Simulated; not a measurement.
# SiRuN3: from a guess to a relaxed structure

The task: take a trial cell of SiRuN3 to zero force and stress.

Computed with an electronic-structure code (DFT PBE, scalar-relativistic, plane waves, PAW, unless a step's input says otherwise).

## 1. The system as given

The structure is trigonal, space group R3m (No. 160). Conventional cell: a = 4.997 Å, b = 4.997 Å, c = 6.908 Å, α = 90.00°, β = 90.00°, γ = 120.00°. Si (site symmetry 3m) has 3 N at 2.04 Å as nearest neighbours. Ru (site symmetry 3m) has 3 N at 1.47 Å as nearest neighbours. Around N (site symmetry m) lie 1 Ru at 1.47 Å.

Coordinates:

```cif
data_structure
_symmetry_space_group_name_H-M 'P 1'
_symmetry_Int_Tables_number 1
_cell_length_a 3.6913
_cell_length_b 3.6913
_cell_length_c 3.6913
_cell_angle_alpha 85.200
_cell_angle_beta 85.200
_cell_angle_gamma 85.200
_cell_volume 49.80
loop_
_atom_site_label
_atom_site_type_symbol
_atom_site_fract_x
_atom_site_fract_y
_atom_site_fract_z
_atom_site_occupancy
Si1 Si 0.00000 0.00000 0.00000 1
Ru1 Ru 0.50000 0.50000 0.50000 1
N1 N 0.62500 0.62500 0.12500 1
N2 N 0.12500 0.62500 0.62500 1
N3 N 0.62500 0.12500 0.62500 1
```

Recipe of the guess: species swapped into a database cell of KClO3 (R3m, No. 160), with Si on the K sites, Ru on the Cl sites and N on the O sites. Lengths come from tabulated atomic sizes and are only a guess.

## 2. A first look at the guess

File input.yaml:

```yaml
crystal:
  lattice:
    - [2.49858297, 1.44255755, 2.30263784]
    - [-2.49858297, 1.44255755, 2.30263784]
    - [0.0, -2.8851151, 2.30263784]
  atoms:
    - { symbol: Si, position: [0.0, 0.0, 0.0] }
    - { symbol: Ru, position: [0.5, 0.5, 0.5], spin: 1.0 }
    - { symbol: "N", position: [0.625, 0.625, 0.125] }
    - { symbol: "N", position: [0.125, 0.625, 0.625] }
    - { symbol: "N", position: [0.625, 0.125, 0.625] }
basis:
  ecutwfc: 420
kpoints:
  mp_grid: { grid: [6, 6, 6] }
hamiltonian:
  xc: pbe
scf:
  occupations: { method: gaussian, width: 0.1 }
  lower_state_search: "off"
output:
  forces: true
  stress: true
  eigenvalues: true
  populations: true
magnetization:
  spin_polarized: true
```

Started as:

```
$ dft run input.yaml --threads 1 --pin off --max-ram 2560MiB --backend cpu --events-out ev --progress --plain --runs-dir out
```

What it wrote, shortened:

```text
Warning: RAYON_NUM_THREADS=1 ignored (pool sized by the plan → 1); use --threads N
[...]
Pseudopotentials: kind: paw
Pseudopotential: Si, paw, valence charge 4, recommended cutoff 420 eV (normal), Si.paw
Pseudopotential: Ru, paw, valence charge 16, recommended cutoff 420 eV (normal), Ru.paw
Pseudopotential: N, paw, valence charge 5, recommended cutoff 420 eV (normal), N.paw
Functional definition: PBE
[...]
Crystal: 5 atoms, lattice volume = 49.797 Å³
Basis set: ecut = 420 eV, 955 PW (Γ), exchange–correlation on 50×50×50 points (8 copies of the dense FFT grid, shifted against one another)
Bands: 23, of which v1, the nominal top of the filled ones, is band 18 counted from 1 (17 counted from 0)
Symmetry: 6 space group operations
Space group: R3m (ITA 160), of the structure as read, at distance tolerance 3.7e-5 Å
[...]
WARN: the starting moments were not kept: the SCF closed with an absolute magnetisation of 6.9e-6 μB, where they sum to 1 μB in size (1 site). That is at most 0.1 of that sum. Measured as dr2_m measures the in/out step, that magnetisation stands 6.1e-12 eV from none, at or under the [...]
Entropy (-TS):   -0.008409 eV (-1.682 meV/atom)
Fermi energy:    13.890712 eV
[...]
--- Forces (eV/Å), atoms counted from 1 ---
  atom   1  Si    -0.00000000     0.00000000    -2.03687959
  atom   2  Ru     0.00000000    -0.00000000    17.53732933
  atom   3  N      0.00000000    22.88523674    -5.16681595
  atom   4  N    -19.81919639   -11.44261837    -5.16681595
  atom   5  N     19.81919639   -11.44261837    -5.16681595
[...]
--- Stress (GPa, compression-positive) ---
      185.495916       0.000000      -0.000000
        0.000000     185.495916       0.000000
        0.000000       0.000000      15.463538
  P = ⅓ Tr σ = 128.8185 GPa (1288.185 kbar)
--- Band table (eV; the first three rows and the last of 64) ---
[... band rows left out ...]
[...]
--- Löwdin populations: 5 sites ---
  site symbol       q [e]    m [muB]
     0     Si      3.3394    -0.0000
     1     Ru     14.8324    -0.0000
     2      N      5.5168     0.0000
     3      N      5.5168     0.0000
     4      N      5.5168     0.0000
  spilling = 0.007942 (of n_electrons = 35.000000)
```

Wall time 14 s (1 thread of Arm Neoverse V1, shared host); peak memory 0.36 GiB.

Per atom:

| atom | Löwdin electrons |
| --- | --- |
| Si1 | 3.34 |
| Ru2 | 14.83 |
| N3 | 5.52 |
| N4 | 5.52 |
| N5 | 5.52 |

The Löwdin counts miss 0.28 of the 35 electrons, which the atomic orbitals do not span, so they are no charges.

The probe gives pressure 128.8 GPa, largest force 23.46 eV/Å, gap on this mesh none (metal). A cheap, loose relaxation comes first.

(Part 1 of 3 ends here.)
